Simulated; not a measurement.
This script drives the program through its Python package.

`ch7gan2_ip.py`:
```python
# -*- coding: utf-8 -*-
'''Vertical ionisation energy of CH7GaN2.'''

import dft as az

BASIS_SET = '6-31G*'
FUNCTIONAL = 'r2SCAN'


def total_energy(molecule, charge=0, unpaired=0):
    calc = molecule.calculation().basis(gaussian=BASIS_SET).functional(FUNCTIONAL)
    if charge:
        calc = calc.charge(charge)
    if unpaired:
        calc = calc.spin('collinear', total=unpaired)
    return calc.run(threads=1).report['free_energy_ev']

GEOMETRY = '''
C    -0.50490    1.30420   -0.09510
Ga    0.61280    0.13630    0.11840
N     0.29280   -1.40420    1.24760
N     0.41160   -0.87200   -1.27710
H    -0.76420    2.10620   -0.89990
H     0.21880    1.74960    0.58900
H    -1.45540    1.12680    0.46060
H     0.99200   -0.77360    1.81900
H    -0.61600   -1.33720    1.74420
H     1.23200   -0.76430   -1.78000
H    -0.35400   -1.32880   -1.90600
'''

geometry = az.Crystal.molecule()
for line in GEOMETRY.strip().splitlines():
    symbol, *xyz = line.split()
    geometry = geometry.atom(symbol, [float(v) for v in xyz])

# delta-SCF style differences, no relaxation
parent = total_energy(geometry, 0, 0)
cation = total_energy(geometry, 1, 1)
print(f'E(N)   = {parent:.5f} eV')
print(f'E(N-1) = {cation:.5f} eV  (1 unpaired)')
print(f'vertical ionisation energy {cation - parent:.3f} eV')
```

It is started by `python ch7gan2_ip.py`. Estimate its wall time and peak memory on 1 thread of Arm Neoverse V1, with other jobs on the host.

It took about 26 s, with a peak of 0.28 GiB, for 2 runs of the engine.

`python ch7gan2_ip.py` gives:
```text
E(N)   = -56492.11801 eV
E(N-1) = -56485.25161 eV  (1 unpaired)
vertical ionisation energy 6.866 eV
```

At this unrelaxed geometry removing an electron costs 6.87 eV.

Total energies depend on the basis set; only differences at equal settings carry meaning. The geometry is a force-field or estimated start, not a minimum of this method, and the basis set is short of its limit. All parts are taken at fixed geometry, without zero-point energy. At an unrelaxed start these energies can be a whole eV from those at the minimum, and a small affinity can change sign.
